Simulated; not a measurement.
**BaHf3H2: one candidate of a structure search**

Aim: relax a trial structure of BaHf3H2 and see where it ends.

Method: DFT PBE, scalar-relativistic, plane waves, PAW.

1 further run of the same task is left out (it didn't finish).

## (1) The structure to begin with

The structure is orthorhombic, space group Cmmm (No. 65). The conventional cell has a = 4.056 Å, b = 13.622 Å, c = 4.197 Å, α = 90.00°, β = 90.00°, γ = 90.00°. Around Ba (site symmetry mmm) lie 4 H at 2.70 Å and 4 Hf at 2.92 Å. Around Hf (site symmetry mmm) lie 4 H at 2.65 Å and 4 Ba at 2.92 Å. Hf (site symmetry m2m) is surrounded by 2 Hf at 2.69 Å and 4 H at 3.03 Å. H (site symmetry m2m) has 6 Hf at 2.65 to 3.03 Å and 2 Ba at 2.70 Å in its first shell of neighbours.

Coordinates:

```
CELL_PARAMETERS angstrom
2.02782 -6.81084 0.00000
2.02782 6.81084 0.00000
0.00000 0.00000 4.19671
ATOMIC_POSITIONS crystal
Ba 0.00000 0.00000 0.00000
Hf 0.50000 0.50000 0.50000
Hf 0.31500 0.68500 0.00000
Hf 0.68500 0.31500 0.00000
H 0.12500 0.87500 0.50000
H 0.87500 0.12500 0.50000
```

A structure generator made this guess: species swapped into a database cell of TlAg3Te2 (Cmmm, No. 65), with Ba on the Tl sites, Hf on the Ag sites and H on the Te sites. Its size is a rough estimate.

## (2) The guess as it stands, on a coarse mesh

The input, input.yaml:

```yaml
crystal:
  lattice:
    - [2.02782376, -6.81084291, 0.0]
    - [2.02782376, 6.81084291, 0.0]
    - [0.0, 0.0, 4.19671381]
  atoms:
    - { symbol: Ba, position: [0.0, 0.0, 0.0] }
    - { symbol: Hf, position: [0.5, 0.5, 0.5] }
    - { symbol: Hf, position: [0.315, 0.685, 0.0] }
    - { symbol: Hf, position: [0.685, 0.315, 0.0] }
    - { symbol: H, position: [0.125, 0.875, 0.5] }
    - { symbol: H, position: [0.875, 0.125, 0.5] }
basis:
  ecutwfc: 420
kpoints:
  mp_grid: { grid: [4, 4, 4] }
hamiltonian:
  xc: pbe
scf:
  occupations: { method: gaussian, width: 0.1 }
  lower_state_search: "off"
output:
  forces: true
  stress: true
  eigenvalues: true
```

Started as:

```
$ dft run input.yaml --threads 1 --pin off --max-ram 2560MiB --backend cpu --events-out ev --progress --plain --runs-dir out
```

The program printed (excerpt; [...] marks lines left out):

```text
Warning: RAYON_NUM_THREADS=1 ignored (pool sized by the plan → 1); use --threads N
[...]
Pseudopotentials: kind: paw
Pseudopotential: Ba, paw, valence charge 10, recommended cutoff 420 eV (normal), Ba.paw
Pseudopotential: Hf, paw, valence charge 26, recommended cutoff 420 eV (normal), Hf.paw
Pseudopotential: H, paw, valence charge 1, recommended cutoff 420 eV (normal), H.paw
Functional definition: PBE
[...]
Crystal: 6 atoms, lattice volume = 115.923 Å³
Basis set: ecut = 420 eV, 2271 PW (Γ), exchange–correlation on 96×96×60 points (8 copies of the dense FFT grid, shifted against one another)
Bands: 54, of which v1, the nominal top of the filled ones, is band 45 counted from 1 (44 counted from 0)
Symmetry: 8 space group operations
Space group: Cmmm (ITA 65), of the structure as read, at distance tolerance 4.9e-5 Å
k-points: 21 of 64
[...]
SCF iter   1: F=—  HF=-53137.306942 eV  |F-HF|=—  |Δ(HF+E_count)|=         —  Δρ=7.72e-3  dr2=1.20e-1  ethr=1.77e-3  ⟨swp⟩=5.8  Hψ=4064  notcnv=0
[...]
SCF iter  10: F=-53137.282856 eV  HF=-53137.282856 eV  |F-HF|=5.22e-9  |Δ(HF+E_count)|=   4.06e-8  Δρ=3.06e-6  dr2=1.94e-8  ethr=1.11e-10  ⟨swp⟩=10.1  Hψ=5001  notcnv=0
[...]
SCF converged after 10 iterations
Free energy (F): -53137.282856 eV
[...]
E sigma→0 (E₀):  -53137.257772 eV
Entropy (-TS):   -0.050167 eV (-8.361 meV/atom)
Fermi energy:    14.707081 eV
[...]
--- Forces (eV/Å), atoms counted from 1 ---
  atom   1  Ba    -0.00000000     0.00000000     0.00000000
  atom   2  Hf     0.00000000     0.00000000     0.00000000
  atom   3  Hf     0.00000000    -2.66691350     0.00000000
  atom   4  Hf     0.00000000     2.66691350     0.00000000
  atom   5  H      0.00000000     0.30624165     0.00000000
  atom   6  H      0.00000000    -0.30624165     0.00000000
[...]
--- Stress (GPa, compression-positive) ---
       10.280371       0.000000       0.000000
        0.000000       1.430360       0.000000
        0.000000       0.000000       4.344405
  P = ⅓ Tr σ = 5.3517 GPa (53.517 kbar)
--- Band table (eV; the first three rows and the last of 21) ---
[...]
```

Wall time 8.9 s (1 thread of Intel Xeon Platinum 8259CL at 2.50GHz (Skylake/Cascade Lake), shared host); peak memory 0.49 GiB.

The probe gives pressure 5.4 GPa, largest force 2.67 eV/Å, gap on this mesh none (metal). A cheap, loose relaxation comes first.

## (3) Coarse relaxation

input.yaml: that of step 2 with these lines changed.

```diff
@@ -25 +25,6 @@
   eigenvalues: true
+relax:
+  adjacent_minimum: "off"
+  f_tol: 0.04
+  max_steps: 70
+  cell: { stress_tol: 0.4 }
```

Started as:

```
$ dft run input.yaml --threads 1 --pin off --max-ram 2560MiB --backend cpu --events-out ev --progress --plain --runs-dir out
```

The program printed:

```text
Warning: RAYON_NUM_THREADS=1 ignored (pool sized by the plan → 1); use --threads N
Engine: dft, x86_64-unknown-linux-gnu
[... 5 set-up lines as earlier in the session ...]
  parameter kappa = 0.804
  parameter beta = 0.06672455060314922
  exchange = pbe_x(kappa = kappa, mu = beta*pi^2/3)
  correlation = pbe_c(beta = beta)
Crystal: 6 atoms, lattice volume = 115.923 Å³
Basis set: ecut = 420 eV, 2271 PW (Γ), exchange–correlation on 96×96×60 points (8 copies of the dense FFT grid, shifted against one another)
Bands: 54, of which v1, the nominal top of the filled ones, is band 45 counted from 1 (44 counted from 0)
[... 2 set-up lines as earlier in the session ...]
k-points: 21 of 64
Non-local potential: Ba, projectors of the file, l = 0: 3, l = 1: 2, l = 2: 2, l = 3: 2
Non-local potential: Hf, projectors of the file, l = 0: 3, l = 1: 2, l = 2: 2, l = 3: 3
Non-local potential: H, projectors of the file, l = 0: 2, l = 1: 1
PAW form: soft (Blöchl's): semilocal exchange-correlation on the pseudo side does not see the compensation charge
PAW one-centre angular grid: Ba, 194 points (default); XC on 64 Gauss nodes
PAW one-centre angular grid: Hf, 590 points (default); XC on 64 Gauss nodes
PAW one-centre angular grid: H, 110 points (default); XC on 64 Gauss nodes
Initial density: superposition of atomic densities (neutral atoms: chi_scale 0, normalization atom), corrected by the library's trained network
Initial wavefunctions: pseudopotential atomic-orbital guess
Functional: x = pbe(κ = 0.804, μ = 0.2195149727645171), c = pbe(β = 0.06672455060314922)
SCF iter   1: F=—  HF=-53137.306942 eV  |F-HF|=—  |Δ(HF+E_count)|=         —  Δρ=7.72e-3  dr2=1.20e-1  ethr=1.77e-3  ⟨swp⟩=5.8  Hψ=4064  notcnv=0
preconditioner: auto → Kerker (q_TF=auto, 2.616 Å⁻¹)  [metal: Δε(μ)=0.026 eV  Ē_g=16.239 eV  σ=0.100 eV  W_gap=0.15  n_scr=38 (ndim 8)  ℏωp=31.6 eV  f_vac=0.000  D(μ)=9.53/eV (n_scr^D=110)]
SCF iter   2: F=—  HF=-53137.292806 eV  |F-HF|=—  |Δ(HF+E_count)|=   1.41e-2  Δρ=4.78e-3  dr2=5.35e-2  ethr=1.34e-4  ⟨swp⟩=1.7  Hψ=1401  notcnv=0
SCF iter   3: F=—  HF=-53137.283441 eV  |F-HF|=—  |Δ(HF+E_count)|=   9.36e-3  Δρ=1.14e-3  dr2=3.20e-3  ethr=5.95e-5  ⟨swp⟩=2.0  Hψ=1731  notcnv=0
SCF iter   4: F=—  HF=-53137.282897 eV  |F-HF|=—  |Δ(HF+E_count)|=   5.44e-4  Δρ=7.11e-4  dr2=7.55e-4  ethr=3.55e-6  ⟨swp⟩=2.0  Hψ=2034  notcnv=0
SCF iter   5: F=—  HF=-53137.282735 eV  |F-HF|=—  |Δ(HF+E_count)|=   1.62e-4  Δρ=2.57e-4  dr2=1.33e-4  ethr=8.38e-7  ⟨swp⟩=2.0  Hψ=2031  notcnv=0
SCF iter   6: F=—  HF=-53137.282720 eV  |F-HF|=—  |Δ(HF+E_count)|=   1.53e-5  Δρ=1.04e-4  dr2=1.81e-5  ethr=1.47e-7  ⟨swp⟩=2.0  Hψ=2014  notcnv=0
SCF iter   7: F=—  HF=-53137.282857 eV  |F-HF|=—  |Δ(HF+E_count)|=   1.37e-4  Δρ=4.58e-5  dr2=2.85e-6  ethr=2.01e-8  ⟨swp⟩=2.1  Hψ=2057  notcnv=0  defer=11
SCF iter   8: F=—  HF=-53137.282856 eV  |F-HF|=—  |Δ(HF+E_count)|=   8.00e-7  Δρ=2.03e-5  dr2=5.62e-7  ethr=3.17e-9  ⟨swp⟩=2.5  Hψ=2061  notcnv=0  defer=11
SCF iter   9: F=—  HF=-53137.282856 eV  |F-HF|=—  |Δ(HF+E_count)|=   2.29e-7  Δρ=8.34e-6  dr2=1.02e-7  ethr=6.25e-10  ⟨swp⟩=2.1  Hψ=2022  notcnv=0  defer=11
SCF iter  10: F=-53137.282856 eV  HF=-53137.282856 eV  |F-HF|=5.19e-9  |Δ(HF+E_count)|=   4.07e-8  Δρ=3.05e-6  dr2=1.94e-8  ethr=1.11e-10  ⟨swp⟩=10.1  Hψ=5002  notcnv=0
SCF 1 converged in 10 iterations: F = -53137.282856 eV  dr2 = 1.94e-8
relax step   1: F+E_penalty+E_count = -53137.28285606 eV  Δ(F+E_penalty+E_count) = +0.000e0 eV  max|allowed force component| = 2.667e0 eV/Å  Δτ_max = 0.0000 Å  P = +5.352 GPa  Ω = 115.923 Å³  (10 SCF iters, dr2 threshold 1.00e-7 eV, accepted)
[... from here on, the SCF cycles and remarks between the steps are left out ...]
relax step   2: F+E_penalty+E_count = -53138.04334681 eV  Δ(F+E_penalty+E_count) = -7.605e-1 eV  max|allowed force component| = 4.209e-1 eV/Å  Δτ_max = 0.1967 Å  P = +1.709 GPa  Ω = 120.296 Å³  energy of the carried Pulay correction = -1.466e-3 eV  (8 SCF iters, dr2 threshold 6.00e-7 eV, accepted)
relax step   3: F+E_penalty+E_count = -53138.31401932 eV  Δ(F+E_penalty+E_count) = -2.707e-1 eV  max|allowed force component| = 2.980e-1 eV/Å  Δτ_max = 0.1948 Å  P = +1.518 GPa  Ω = 123.589 Å³  energy of the carried Pulay correction = -2.535e-3 eV  (7 SCF iters, dr2 threshold 6.00e-7 eV, accepted)
relax step   4: F+E_penalty+E_count = -53138.55134479 eV  Δ(F+E_penalty+E_count) = -2.373e-1 eV  max|allowed force component| = 1.876e-1 eV/Å  Δτ_max = 0.1905 Å  P = +0.487 GPa  Ω = 129.200 Å³  energy of the carried Pulay correction = -4.289e-3 eV  (7 SCF iters, dr2 threshold 6.00e-7 eV, accepted)
relax step   5: F+E_penalty+E_count = -53138.66151839 eV  Δ(F+E_penalty+E_count) = -1.102e-1 eV  max|allowed force component| = 5.795e-2 eV/Å  Δτ_max = 0.1732 Å  P = -0.220 GPa  Ω = 132.560 Å³  energy of the carried Pulay correction = -5.303e-3 eV  (7 SCF iters, dr2 threshold 6.00e-7 eV, accepted)
relax step   6: F+E_penalty+E_count = -53138.66889282 eV  Δ(F+E_penalty+E_count) = -7.374e-3 eV  max|allowed force component| = 4.188e-2 eV/Å  Δτ_max = 0.0749 Å  P = +0.020 GPa  Ω = 132.409 Å³  energy of the carried Pulay correction = -5.258e-3 eV  (6 SCF iters, dr2 threshold 6.00e-7 eV, accepted)
relax step   7: F+E_penalty+E_count = -53138.68089529 eV  Δ(F+E_penalty+E_count) = -1.200e-2 eV  max|allowed force component| = 6.003e-2 eV/Å  Δτ_max = 0.0280 Å  P = -0.291 GPa  Ω = 133.417 Å³  energy of the carried Pulay correction = -5.557e-3 eV  (7 SCF iters, dr2 threshold 6.00e-7 eV, accepted)
relax step   8: F+E_penalty+E_count = -53138.72989635 eV  Δ(F+E_penalty+E_count) = -4.900e-2 eV  max|allowed force component| = 1.875e-1 eV/Å  Δτ_max = 0.0185 Å  P = -0.326 GPa  Ω = 133.153 Å³  energy of the carried Pulay correction = -5.479e-3 eV  (7 SCF iters, dr2 threshold 6.00e-7 eV, accepted)
relax step   9: F+E_penalty+E_count = -53138.78596040 eV  Δ(F+E_penalty+E_count) = -5.606e-2 eV  max|allowed force component| = 3.876e-1 eV/Å  Δτ_max = 0.0265 Å  P = +0.210 GPa  Ω = 132.091 Å³  energy of the carried Pulay correction = -5.163e-3 eV  (8 SCF iters, dr2 threshold 6.00e-7 eV, accepted)
relax step  10: F+E_penalty+E_count = -53138.74428504 eV  Δ(F+E_penalty+E_count) = +4.168e-2 eV  max|allowed force component| = 1.576e0 eV/Å  Δτ_max = 0.1878 Å  P = +2.086 GPa  Ω = 131.061 Å³  energy of the carried Pulay correction = -4.854e-3 eV  (9 SCF iters, dr2 threshold 6.00e-7 eV, rejected (line search))
relax step  11: F+E_penalty+E_count = -53138.86568807 eV  Δ(F+E_penalty+E_count) = -7.973e-2 eV  max|allowed force component| = 3.293e-1 eV/Å  Δτ_max = 0.0399 Å  P = -0.227 GPa  Ω = 133.374 Å³  energy of the carried Pulay correction = -5.544e-3 eV  (11 SCF iters, accepted)
relax step  12: F+E_penalty+E_count = -53138.93227921 eV  Δ(F+E_penalty+E_count) = -6.659e-2 eV  max|allowed force component| = 8.851e-2 eV/Å  Δτ_max = 0.0328 Å  P = -0.023 GPa  Ω = 133.357 Å³  energy of the carried Pulay correction = -5.539e-3 eV  (8 SCF iters, dr2 threshold 6.00e-7 eV, accepted)
relax step  13: F+E_penalty+E_count = -53138.99602368 eV  Δ(F+E_penalty+E_count) = -6.374e-2 eV  max|allowed force component| = 5.867e-2 eV/Å  Δτ_max = 0.0217 Å  P = +0.435 GPa  Ω = 132.900 Å³  energy of the carried Pulay correction = -5.404e-3 eV  (8 SCF iters, dr2 threshold 6.00e-7 eV, accepted)
relax step  14: F+E_penalty+E_count = -53139.15455777 eV  Δ(F+E_penalty+E_count) = -1.585e-1 eV  max|allowed force component| = 7.321e-2 eV/Å  Δτ_max = 0.0084 Å  P = +0.725 GPa  Ω = 133.484 Å³  energy of the carried Pulay correction = -5.576e-3 eV  (7 SCF iters, dr2 threshold 6.00e-7 eV, accepted)
relax step  15: F+E_penalty+E_count = -53139.19327662 eV  Δ(F+E_penalty+E_count) = -3.872e-2 eV  max|allowed force component| = 1.410e-1 eV/Å  Δτ_max = 0.0240 Å  P = +1.390 GPa  Ω = 133.938 Å³  energy of the carried Pulay correction = -5.710e-3 eV  (8 SCF iters, dr2 threshold 6.00e-7 eV, accepted)
relax step  16: F+E_penalty+E_count = -53138.93529974 eV  Δ(F+E_penalty+E_count) = +2.580e-1 eV  max|allowed force component| = 1.529e0 eV/Å  Δτ_max = 0.1325 Å  P = -1.174 GPa  Ω = 141.044 Å³  energy of the carried Pulay correction = -7.744e-3 eV  (8 SCF iters, dr2 threshold 6.00e-7 eV, rejected (line search))
relax step  17: F+E_penalty+E_count = -53139.22010966 eV  Δ(F+E_penalty+E_count) = -2.683e-2 eV  max|allowed force component| = 2.162e-2 eV/Å  Δτ_max = 0.0109 Å  P = -0.032 GPa  Ω = 136.980 Å³  energy of the carried Pulay correction = -6.595e-3 eV  (11 SCF iters, accepted)
relax step  18: F+E_penalty+E_count = -53139.32282709 eV  Δ(F+E_penalty+E_count) = -1.027e-1 eV  max|allowed force component| = 2.042e-2 eV/Å  Δτ_max = 0.0000 Å  P = +1.061 GPa  Ω = 136.980 Å³  stress off target by 2.16e0 GPa  SCF on the basis re-selected at this cell (its energy is not comparable with the rows above)  (8 SCF iters)
relax step  19: F+E_penalty+E_count = -53139.35922004 eV  Δ(F+E_penalty+E_count) = -3.639e-2 eV  max|allowed force component| = 7.341e-2 eV/Å  Δτ_max = 0.0106 Å  P = +0.478 GPa  Ω = 140.972 Å³  energy of the carried Pulay correction = -1.224e-3 eV  (7 SCF iters, dr2 threshold 6.00e-7 eV, accepted)
relax step  20: F+E_penalty+E_count = -53139.38777651 eV  Δ(F+E_penalty+E_count) = -2.856e-2 eV  max|allowed force component| = 3.329e-2 eV/Å  Δτ_max = 0.0252 Å  P = +0.195 GPa  Ω = 145.897 Å³  energy of the carried Pulay correction = -2.874e-3 eV  (8 SCF iters, dr2 threshold 6.00e-7 eV, accepted)
relax step  21: F+E_penalty+E_count = -53139.40477245 eV  Δ(F+E_penalty+E_count) = -1.700e-2 eV  max|allowed force component| = 2.600e-2 eV/Å  Δτ_max = 0.0287 Å  P = +0.206 GPa  Ω = 151.709 Å³  energy of the carried Pulay correction = -5.069e-3 eV  (8 SCF iters, dr2 threshold 6.00e-7 eV, accepted)
relax step  22: F+E_penalty+E_count = -53139.41109298 eV  Δ(F+E_penalty+E_count) = -6.321e-3 eV  max|allowed force component| = 2.669e-2 eV/Å  Δτ_max = 0.0000 Å  P = +0.211 GPa  Ω = 151.709 Å³  stress off target by 4.28e-1 GPa  SCF on the basis re-selected at this cell (its energy is not comparable with the rows above)  (6 SCF iters)
relax step  23: F+E_penalty+E_count = -53139.41307673 eV  Δ(F+E_penalty+E_count) = -1.984e-3 eV  max|allowed force component| = 4.080e-2 eV/Å  Δτ_max = 0.0101 Å  P = +0.013 GPa  Ω = 154.053 Å³  energy of the carried Pulay correction = -6.530e-4 eV  (7 SCF iters, dr2 threshold 4.57e-7 eV, accepted)
relax step  24: F+E_penalty+E_count = -53139.41349188 eV  Δ(F+E_penalty+E_count) = -4.151e-4 eV  max|allowed force component| = 5.250e-2 eV/Å  Δτ_max = 0.0112 Å  P = -0.001 GPa  Ω = 153.319 Å³  energy of the carried Pulay correction = -4.244e-4 eV  (7 SCF iters, dr2 threshold 1.04e-7 eV, accepted)
relax step  25: F+E_penalty+E_count = -53139.41392052 eV  Δ(F+E_penalty+E_count) = -4.286e-4 eV  max|allowed force component| = 1.047e-2 eV/Å  Δτ_max = 0.0051 Å  P = +0.016 GPa  Ω = 153.492 Å³  energy of the carried Pulay correction = -4.880e-4 eV  (6 SCF iters, dr2 threshold 1.72e-7 eV, accepted)
relax step  26: F+E_penalty+E_count = -53139.41443420 eV  Δ(F+E_penalty+E_count) = -5.137e-4 eV  max|allowed force component| = 1.018e-2 eV/Å  Δτ_max = 0.0000 Å  P = +0.015 GPa  Ω = 153.492 Å³  stress off target by 4.58e-2 GPa  SCF on the basis re-selected at this cell (its energy is not comparable with the rows above)  (4 SCF iters)
basis re-selected at this cell: Δ(F+E_penalty+E_count) = -5.137e-4 eV, ΔP = -0.000 GPa vs the last step (what re-selecting the basis moved, of the pressure what is left beyond the Pulay correction that the steps carried, after the strain that the cell walked since its last selection, with what the two solves' SCF thresholds leave and, on support functions, any second-order correction that the steps lacked; it is no measure of the basis error at this ecutwfc). This SCF's stress stands 4.58e-2 GPa from its target on what of the cell is left free (relax.cell.stress_tol is 4.00e-1 GPa) and its largest allowed force component is 1.02e-2 eV/Å (relax.f_tol is 4.00e-2 eV/Å): within both
SCF converged after 4 iterations
Free energy (F): -53139.414434 eV
Harris-Foulkes:  -53139.414434 eV  (|F-HF|=1.51e-9)
Internal energy: -53139.383382 eV  (E = F + TS)
E sigma→0 (E₀):  -53139.398908 eV
Entropy (-TS):   -0.031052 eV (-5.175 meV/atom)
Fermi energy:    10.260181 eV
--- Per-component energies (eV) ---
  E_band       = -681.982220
  E_kinetic    = 1468.711995
  E_local      = -22820.420591  (includes V_loc(G=0)·N_el)
  E_nonlocal   = -3672.558114
  E_hartree    = 10531.852836
  E_xc         = -1083.212518
  E_vxc        = -953.582015  (∫ρ·V_xc dr)
  E_paw        = -26009.043936  (= ΣΔE_a)
  E_vpaw       = 4232.164101  (= ΣTr[D̂ρ^β])
  E_aug_tail   = -0.002317  (compensation charges beyond the density's cutoff)
  E_ewald      = -11554.710737
  E_smearing   = -0.031052  (= −TS)
  E_closure    = 0.000000  (closes the sum)
  Σ components = -53139.414434   (vs F -53139.414434, Δ=0.00e0)
--- Forces (eV/Å), atoms counted from 1 ---
  atom   1  Ba     0.00000000     0.00000000     0.00000000
  atom   2  Hf     0.00000000     0.00000000     0.00000000
  atom   3  Hf     0.00000000    -0.01018404     0.00000000
  atom   4  Hf     0.00000000     0.01018404    -0.00000000
  atom   5  H      0.00000000     0.00189122     0.00000000
  atom   6  H      0.00000000    -0.00189122    -0.00000000
  max |Σ_I F_I| component: 2.17e-19 eV/Å
--- Stress (GPa, compression-positive) ---
        0.007768      -0.000000      -0.000000
       -0.000000       0.045850       0.000000
       -0.000000       0.000000      -0.007931
  P = ⅓ Tr σ = 0.0152 GPa (0.152 kbar)
--- Band table (eV; the first three rows and the last of 21) ---
  k-point 0: bands = ["-51.9999", "-51.9486", "-51.9128", "-20.9495", "-20.8480", "-20.7393", "-20.7137", "-20.7023", "-20.4527", "-20.3061", "-20.2110", "-20.1569", "-17.4474", "-2.8892", "-2.8620", "-2.0132", "-1.9947", "-1.9854", "-1.9813", "-1.9788", "-1.9769", "-1.9559", "-1.9492", "-1.9370", "-1.9321", "-1.9226", "-1.9188", "-1.9058", "-1.9051", "-1.9033", "-1.8981", "-1.8842", "-1.8656", "-1.8592", "-1.8411", "-1.8303", "-1.1682", "3.4190", "5.9413", "6.9256", "8.2802", "8.9772", "8.9822", "9.7369", "10.0896", "10.5921", "11.5103", "11.5362", "12.0291", "12.0996", "12.3828", "12.5876", "12.6197", "13.0826"]
[... 3 lines left out ...]
--- Relaxed structure (23 steps of the walk, 21 accepted, 3 SCFs on fresh bases) ---
  F+E_penalty+E_count = -53139.41443420 eV   max|allowed force component| = 1.018e-2 eV/Å   (the final SCF, on the basis selected at the relaxed cell)
  cell:  # Å, volume = 153.4924 Å³
    - [1.6134074207551903, -8.454465712417306, 0.0]
    - [1.6134074207551903, 8.454465712417306, 0.0]
    - [0.0, 0.0, 5.626347305188794]
  atoms:
    - { symbol: Ba, position: [8.808384072811419e-19, -8.808384072811419e-19, 0.0] }
    - { symbol: Hf, position: [0.5, 0.5, 0.5] }
    - { symbol: Hf, position: [0.3180101729663808, 0.6819898270336194, 0.0] }
    - { symbol: Hf, position: [0.6819898270336194, 0.3180101729663808, 0.0] }
    - { symbol: H, position: [0.0722138898255742, 0.9277861101744258, 0.5] }
    - { symbol: H, position: [0.9277861101744258, 0.0722138898255742, 0.5] }
```

It took 4.3 min on 1 thread of Intel Xeon Platinum 8259CL at 2.50GHz (Skylake/Cascade Lake), shared host; peak memory 0.6 GiB.

Relaxation path:

```csv
step,energy from step 1 (eV/cell),largest force component (eV/Å),pressure (GPa),volume (Å³)
1,0.0000,2.6669,5.35,115.92
2,-0.7605,0.4209,1.71,120.30
3,-1.0312,0.2980,1.52,123.59
4,-1.2685,0.1876,0.49,129.20
5,-1.3787,0.0579,-0.22,132.56
6,-1.3860,0.0419,0.02,132.41
7,-1.3980,0.0600,-0.29,133.42
8,-1.4470,0.1875,-0.33,133.15
9,-1.5031,0.3876,0.21,132.09
10,-1.4614,1.5761,2.09,131.06
11,-1.5828,0.3293,-0.23,133.37
12,-1.6494,0.0885,-0.02,133.36
13,-1.7132,0.0587,0.43,132.90
14,-1.8717,0.0732,0.72,133.48
15,-1.9104,0.1410,1.39,133.94
16,-1.6524,1.5291,-1.17,141.04
17,-1.9373,0.0216,-0.03,136.98
18,-2.0400,0.0204,1.06,136.98
19,-2.0764,0.0734,0.48,140.97
20,-2.1049,0.0333,0.20,145.90
21,-2.1219,0.0260,0.21,151.71
22,-2.1282,0.0267,0.21,151.71
23,-2.1302,0.0408,0.01,154.05
24,-2.1306,0.0525,0.00,153.32
25,-2.1311,0.0105,0.02,153.49
26,-2.1316,0.0102,0.02,153.49
```

Step 1 is the start. Steps 18, 22, 26 each repeat the geometry before them on a plane-wave basis chosen anew, so the energy can jump there without any move. Steps 10, 16 were tried and not accepted.

Lengths and angles in the start's conventional setting:

|  | before | after | change |
| --- | --- | --- | --- |
| a (Å) | 4.056 | 3.227 | -20.4 % |
| b (Å) | 13.622 | 16.909 | +24.1 % |
| c (Å) | 4.197 | 5.626 | +34.1 % |
| volume (Å³/atom) | 19.32 | 25.58 | +32.4 % |
| shortest distance (Å) | 2.648 | 2.023 | -23.6 % |
| space group (0.01 Å) | Cmmm | Cmmm | same |

Forces and stress were held to the start's 8 operations: a distortion of lower symmetry was not tested.

[end of part 1 of 2]
